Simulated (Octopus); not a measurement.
# BBr3 (SMILES BrB(Br)Br), step by step, part 3 of 4

Octopus 16.4. The steps go on from the part before.

## 4. Energy and gradient at PBEsol (scalar, in the pseudopotentials, pseudodojo_pbesol potentials, box margin 4 angstrom, extra states 0, grid spacing 0.170025 angstrom, mix field default) (run 3)

Run with:

```console
$ OMP_NUM_THREADS=1 octopus > gs.log
```

Standard output:

```text
Version                : 16.4
************************** Calculation Mode **************************
Input: [CalculationMode = gs]
Input: [SpinComponents = unpolarized]
******************************* Space ********************************
Octopus will run in 3 dimension(s).
Octopus will treat the system as periodic in 0 dimension(s).
Input: [AllElectronType = no]
Input: [PseudopotentialSet = pseudodojo_pbesol]
Reading Coordinates from Coordinates block
****************************** Species *******************************
  Species 'Br'
    type             : pseudopotential
    file format      : UPF2
    valence charge   : 7.0
    atomic number    :  35
    form on file     : kleinman-bylander
    lmax             : 2
    llocal           : -1
    projectors per l : 2
    total projectors : 6
    application form : kleinman-bylander
    orbitals         :  4
    bound orbitals   :  4
  Species 'B'
    type             : pseudopotential
    file format      : UPF2
    valence charge   : 3.0
    atomic number    :   5
    form on file     : kleinman-bylander
    lmax             : 1
    llocal           : -1
    projectors per l : 2
    total projectors : 4
    application form : kleinman-bylander
    orbitals         :  4
    bound orbitals   :  4
Refinement of some symmetry elements was terminated before convergence was reached.
Some symmetry elements may remain unidentified.
***************************** Symmetries *****************************
Symmetry elements : (C3) 3*(C2) (S3) 4*(sigma)
Symmetry group    : D3h
Input: [CurvMethod = curv_affine]
Input: [DerivativesStencil = stencil_star]
Input: [SmearingFunction = semiconducting]
Input: [SymmetrizeDensity = no]
******************************* States *******************************
Total electronic charge  =       24.000
Number of states         =       12
States block-size        =        4
************************** Parallelization ***************************
Info: Octopus will run in *serial*
******************************** Grid ********************************
Simulation Box:
  Type = minimum
  Radius  [A] =   4.000
Main mesh:
  Spacing [A] = ( 0.170, 0.170, 0.170)    volume/point [A^3] =      0.00492
  # inner mesh =     109634
  # total mesh =     153520
  Grid Cutoff [eV] =  1300.765254    Grid Cutoff [Ry] =    95.604491
Input: [StatesPack = yes]
Input: [StatesOrthogonalization = cholesky_serial]
Info: the XCFunctional has been selected to match the pseudopotentials
      used in the calculation.
**************************** Theory Level ****************************
Input: [TheoryLevel = kohn_sham]
Exchange-correlation:
  Exchange
    Perdew, Burke & Ernzerhof SOL (GGA)
  Correlation
    Perdew, Burke & Ernzerhof SOL (GGA)
****************************** Hartree *******************************
Input: [DressedOrbitals = no]
The chosen Poisson solver is 'interpolating scaling functions'
Input: [FilterPotentials = filter_TS]
Info: Pseudopotential for Br
  Radii for localized parts:
    local part     =  1.2 A
    non-local part =  1.5 A
    orbitals       =  4.5 A
Info: Pseudopotential for B
  Radii for localized parts:
    local part     =  1.1 A
    non-local part =  1.0 A
    orbitals       =  5.7 A
Input: [RelativisticCorrection = non_relativistic]
Input: [DFTULevel = dft_u_none]
Input: [MagneticConstrain = 0]
****************** Approximate memory requirements *******************
Mesh
  global  :       1.2 MiB
  local   :       4.7 MiB
  total   :       5.9 MiB
States
  real    :      14.1 MiB (par_kpoints + par_states + par_domains)
  complex :      28.1 MiB (par_kpoints + par_states + par_domains)
Info: Generating external potential
      done.
Input: [InteractionTiming = timing_exact]
Info: Octopus initialization completed.
Info: Starting calculation mode.
Info: Allocating ground state wave-functions
      Block       1 contains       4 states:       1 -       4
      Block       2 contains       4 states:       5 -       8
      Block       3 contains       4 states:       9 -      12
Info: Ground-state allocation done.
**************************** Eigensolver *****************************
Input: [Eigensolver = cg]
Input: [Preconditioner = pre_filter]
Input: [PreconditionerFilterFactor = 0.5000]
Input: [SubspaceDiagonalization = standard]
Input: [MixField = potential] (what to mix during SCF cycles)
Input: [MixingScheme = broyden]
Info: Mixing uses    4 steps and restarts after   20 steps.
Input: [LCAOStart = lcao_states]
Input: [LCAOScaleFactor = 1.000]
Input: [LCAOMaximumOrbitalRadius = 10.58 A]
Info: Double-precision storage for     4 extra orbitals will be allocated.
Info: Unnormalized total charge =     23.997271
Info: Renormalized total charge =     24.000000
Info: Setting up Hamiltonian.
Info: Performing initial LCAO calculation with     16 orbitals.
Info: Getting Hamiltonian matrix elements.
Eigenvalues [eV]
 #st  Spin   Eigenvalue      Occupation
   1   --   -22.166265       2.000000
   2   --   -21.176749       2.000000
   3   --   -21.176678       2.000000
   4   --   -13.013651       2.000000
   5   --   -10.762379       2.000000
   6   --   -10.762043       2.000000
   7   --    -9.636798       2.000000
   8   --    -8.331106       2.000000
   9   --    -8.330978       2.000000
  10   --    -8.203969       2.000000
  11   --    -8.203910       2.000000
  12   --    -7.637189       2.000000
Info: Ground-state restart information will be written to 'restart/gs'.
Info: SCF using real wavefunctions.
Info: Starting SCF iteration.
*********************** SCF CYCLE ITER #    1 ************************
 etot  = -1.38532756E+03 abs_ev   =  4.65E+00 rel_ev   =  1.53E-02
 ediff =        5.09E+01 abs_dens =  1.53E+00 rel_dens =  6.38E-02
Converged eigenvectors: 0
#  State  Eigenvalue [eV]  Occupation    Error
      1      -22.332001    2.000000   ( 3.8E-02)
      2      -21.284180    2.000000   ( 2.1E-02)
      3      -21.284160    2.000000   ( 2.2E-02)
      4      -13.423190    2.000000   ( 4.8E-02)
      5      -11.188619    2.000000   ( 5.6E-02)
      6      -11.188601    2.000000   ( 5.6E-02)
      7       -9.881981    2.000000   ( 4.4E-02)
      8       -8.468946    2.000000   ( 3.0E-02)
      9       -8.468879    2.000000   ( 3.0E-02)
     10       -8.275026    2.000000   ( 2.3E-02)
     11       -8.274984    2.000000   ( 2.4E-02)
     12       -7.654448    2.000000   ( 1.2E-02)
                                                                     ^
*********************** SCF CYCLE ITER #    2 ************************
 etot  = -1.38615907E+03 abs_ev   =  6.09E+00 rel_ev   =  2.05E-02
 ediff =        3.06E-02 abs_dens =  3.36E-01 rel_dens =  1.40E-02
Converged eigenvectors: 0
#  State  Eigenvalue [eV]  Occupation    Error
      1      -22.028454    2.000000   ( 4.7E-03)
      2      -20.985649    2.000000   ( 3.1E-03)
      3      -20.985461    2.000000   ( 3.1E-03)
      4      -13.197137    2.000000   ( 8.7E-03)
      5      -10.954064    2.000000   ( 9.5E-03)
      6      -10.953975    2.000000   ( 9.5E-03)
      7       -9.676815    2.000000   ( 7.1E-03)
      8       -8.205880    2.000000   ( 4.4E-03)
      9       -8.205752    2.000000   ( 4.2E-03)
     10       -8.054490    2.000000   ( 3.6E-03)
     11       -8.054319    2.000000   ( 3.8E-03)
     12       -7.378425    2.000000   ( 2.0E-03)
                                                                     ^
[eigenvalue tables of the cycles between left out]
*********************** SCF CYCLE ITER #    3 ************************
 etot  = -1.39213386E+03 abs_ev   =  2.00E+00 rel_ev   =  6.67E-03
 ediff =        2.20E-01 abs_dens =  1.58E-01 rel_dens =  6.57E-03
*********************** SCF CYCLE ITER #    4 ************************
 etot  = -1.35874055E+03 abs_ev   =  1.78E+01 rel_ev   =  6.30E-02
 ediff =        1.23E+00 abs_dens =  5.40E-01 rel_dens =  2.25E-02
*********************** SCF CYCLE ITER #    5 ************************
 etot  = -1.36310345E+03 abs_ev   =  3.92E+00 rel_ev   =  1.37E-02
 ediff =        1.60E-01 abs_dens =  1.30E-01 rel_dens =  5.40E-03
*********************** SCF CYCLE ITER #    6 ************************
 etot  = -1.36240585E+03 abs_ev   =  4.86E-02 rel_ev   =  1.70E-04
 ediff =        2.56E-02 abs_dens =  3.09E-02 rel_dens =  1.29E-03
*********************** SCF CYCLE ITER #    7 ************************
 etot  = -1.36403257E+03 abs_ev   =  8.23E-01 rel_ev   =  2.87E-03
 ediff =        5.98E-02 abs_dens =  3.13E-02 rel_dens =  1.31E-03
*********************** SCF CYCLE ITER #    8 ************************
 etot  = -1.36465141E+03 abs_ev   =  1.91E-01 rel_ev   =  6.66E-04
 ediff =        2.27E-02 abs_dens =  2.26E-02 rel_dens =  9.41E-04
*********************** SCF CYCLE ITER #    9 ************************
 etot  = -1.36470441E+03 abs_ev   =  6.34E-03 rel_ev   =  2.21E-05
 ediff =        1.95E-03 abs_dens =  2.20E-03 rel_dens =  9.15E-05
*********************** SCF CYCLE ITER #   10 ************************
 etot  = -1.36453737E+03 abs_ev   =  7.92E-02 rel_ev   =  2.76E-04
 ediff =        6.14E-03 abs_dens =  3.90E-03 rel_dens =  1.63E-04
*********************** SCF CYCLE ITER #   11 ************************
 etot  = -1.36455802E+03 abs_ev   =  1.52E-02 rel_ev   =  5.30E-05
 ediff =        7.59E-04 abs_dens =  5.43E-04 rel_dens =  2.26E-05
*********************** SCF CYCLE ITER #   12 ************************
 etot  = -1.36457655E+03 abs_ev   =  7.97E-03 rel_ev   =  2.78E-05
 ediff =        6.81E-04 abs_dens =  4.95E-04 rel_dens =  2.06E-05
*********************** SCF CYCLE ITER #   13 ************************
 etot  = -1.36456910E+03 abs_ev   =  3.31E-03 rel_ev   =  1.16E-05
 ediff =        2.74E-04 abs_dens =  1.97E-04 rel_dens =  8.21E-06
*********************** SCF CYCLE ITER #   14 ************************
 etot  = -1.36457422E+03 abs_ev   =  2.66E-03 rel_ev   =  9.27E-06
 ediff =        1.88E-04 abs_dens =  1.14E-04 rel_dens =  4.74E-06
*********************** SCF CYCLE ITER #   15 ************************
 etot  = -1.36457517E+03 abs_ev   =  1.32E-04 rel_ev   =  4.59E-07
 ediff =        3.52E-05 abs_dens =  4.74E-05 rel_dens =  1.98E-06
*********************** SCF CYCLE ITER #   16 ************************
 etot  = -1.36457312E+03 abs_ev   =  8.34E-04 rel_ev   =  2.91E-06
 ediff =        7.54E-05 abs_dens =  5.14E-05 rel_dens =  2.14E-06
*********************** SCF CYCLE ITER #   17 ************************
 etot  = -1.36457393E+03 abs_ev   =  4.46E-04 rel_ev   =  1.56E-06
 ediff =        2.99E-05 abs_dens =  1.64E-05 rel_dens =  6.84E-07
Converged eigenvectors: 0
#  State  Eigenvalue [eV]  Occupation    Error
      1      -21.477291    2.000000   ( 8.9E-07)
      2      -20.495493    2.000000   ( 1.0E-06)
      3      -20.495447    2.000000   ( 3.4E-07)
      4      -12.706123    2.000000   ( 2.4E-06)
      5      -10.446174    2.000000   ( 1.4E-06)
      6      -10.446133    2.000000   ( 7.1E-07)
      7       -9.248672    2.000000   ( 2.1E-07)
      8       -7.769583    2.000000   ( 1.4E-06)
      9       -7.769536    2.000000   ( 1.2E-06)
     10       -7.702343    2.000000   ( 1.5E-06)
     11       -7.702304    2.000000   ( 5.7E-07)
     12       -6.954273    2.000000   ( 1.1E-06)
                                                                     ^
*********************** SCF CYCLE ITER #   18 ************************
 etot  = -1.36457389E+03 abs_ev   =  4.08E-05 rel_ev   =  1.43E-07
 ediff =        1.58E-06 abs_dens =  1.05E-06 rel_dens =  4.37E-08
Converged eigenvectors: 0
#  State  Eigenvalue [eV]  Occupation    Error
      1      -21.477289    2.000000   ( 5.3E-07)
      2      -20.495492    2.000000   ( 2.0E-07)
      3      -20.495445    2.000000   ( 7.2E-08)
      4      -12.706120    2.000000   ( 3.7E-07)
      5      -10.446171    2.000000   ( 3.1E-07)
      6      -10.446131    2.000000   ( 3.9E-07)
      7       -9.248670    2.000000   ( 6.6E-08)
      8       -7.769581    2.000000   ( 2.3E-07)
      9       -7.769535    2.000000   ( 2.0E-07)
     10       -7.702343    2.000000   ( 2.5E-07)
     11       -7.702304    2.000000   ( 4.5E-08)
     12       -6.954272    2.000000   ( 7.2E-08)
                                                                     ^
Info: SCF converged in   18 iterations
** Warning:
**   Some of the states are not fully converged!
Info: Number of matrix-vector products:       1883
Octopus emitted 1 warning.
```

Run time: 15 s. Hardware: 1 thread of Arm Neoverse V2, shared host; peak memory 0.12 GiB.

Runs 4 to 9 aren't shown in full; the table further down has their settings and results.

(Part 3 of 4 ends here.)
